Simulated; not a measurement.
# Nb2As: one candidate structure

Aim: relax Nb2As from this start, Cu2Sb type (P4/nmm, No. 129), and see where it ends.

Method: DFT PBE, scalar-relativistic, plane waves, PAW.

**1. The starting structure**

It takes space group P4/nmm (No. 129, tetragonal). Conventional cell: a = 3.994 Å, b = 3.994 Å, c = 6.093 Å, α = 90.00°, β = 90.00°, γ = 90.00°. Around Nb (site symmetry -4m2) lie 8 Nb at 2.59 to 2.82 Å and 4 As at 2.71 Å. Around Nb (site symmetry 4mm) lie 4 Nb at 2.59 Å and 5 As at 2.62 to 2.83 Å. Around As (site symmetry 4mm) lie 9 Nb at 2.62 to 2.83 Å.

Coordinates:

```cif
data_structure
_symmetry_space_group_name_H-M 'P4/nmm:1'
_symmetry_Int_Tables_number 129
_cell_length_a 3.9936
_cell_length_b 3.9936
_cell_length_c 6.0934
_cell_angle_alpha 90.000
_cell_angle_beta 90.000
_cell_angle_gamma 90.000
_cell_volume 97.18
loop_
_atom_site_label
_atom_site_type_symbol
_atom_site_symmetry_multiplicity
_atom_site_Wyckoff_symbol
_atom_site_fract_x
_atom_site_fract_y
_atom_site_fract_z
_atom_site_occupancy
Nb1 Nb 2 a 0.00000 0.00000 0.00000 1
Nb2 Nb 2 c 0.00000 0.50000 0.27000 1
As1 As 2 c 0.00000 0.50000 0.70000 1
```

**2. A first look at the start**

Input file input.yaml:

```yaml
crystal:
  lattice:
    - [3.993554323, 0.0, 0.0]
    - [0.0, 3.993554323, 0.0]
    - [0.0, 0.0, 6.0933715886]
  atoms:
    - { symbol: Nb, position: [0.0, 0.0, 0.0] }
    - { symbol: Nb, position: [0.5, 0.5, 0.0] }
    - { symbol: Nb, position: [0.0, 0.5, 0.27] }
    - { symbol: Nb, position: [0.5, 0.0, 0.73] }
    - { symbol: As, position: [0.0, 0.5, 0.7] }
    - { symbol: As, position: [0.5, 0.0, 0.3] }
basis:
  ecutwfc: 420
kpoints:
  mp_grid: { grid: [4, 4, 4] }
hamiltonian:
  xc: pbe
scf:
  occupations: { method: gaussian, width: 0.1 }
  lower_state_search: "off"
output:
  forces: true
  stress: true
  eigenvalues: true
```

The run is started by

```console
> dft run input.yaml --threads 1 --pin off --max-ram 2560MiB --backend cpu --events-out ev --progress --plain --runs-dir out
```

The log of the run, cut to the lines that bear on the results:

```text
[...]
SCF converged after 7 iterations
Free energy (F): -27919.650186 eV
[...]
E sigma→0 (E₀):  -27919.633538 eV
Entropy (-TS):   -0.033295 eV (-5.549 meV/atom)
Fermi energy:    18.717942 eV
[...]
--- Forces (eV/Å), atoms counted from 1 ---
  atom   1  Nb    -0.00000000     0.00000000    -0.00000000
  atom   2  Nb     0.00000000     0.00000000     0.00000000
  atom   3  Nb     0.00000000     0.00000000     5.19386594
  atom   4  Nb    -0.00000000     0.00000000    -5.19386594
  atom   5  As    -0.00000000     0.00000000    -0.04699271
  atom   6  As     0.00000000     0.00000000     0.04699271
[...]
--- Stress (GPa, compression-positive) ---
       33.272876      -0.000000      -0.000000
       -0.000000      33.272876      -0.000000
       -0.000000      -0.000000      41.860630
  P = ⅓ Tr σ = 36.1355 GPa (361.355 kbar)
--- Band table (eV; the first three rows and the last of 18) ---
[...]
```

Wall time 5.7 s (1 thread of Arm Neoverse V1, shared host); peak memory 0.37 GiB.

The probe gives pressure 36.1 GPa, largest force 5.19 eV/Å, gap on this mesh none (metal). With stress or forces this large, a rough relaxation on a coarse mesh goes ahead of the careful one.

(Part 1 of 4 ends here.)
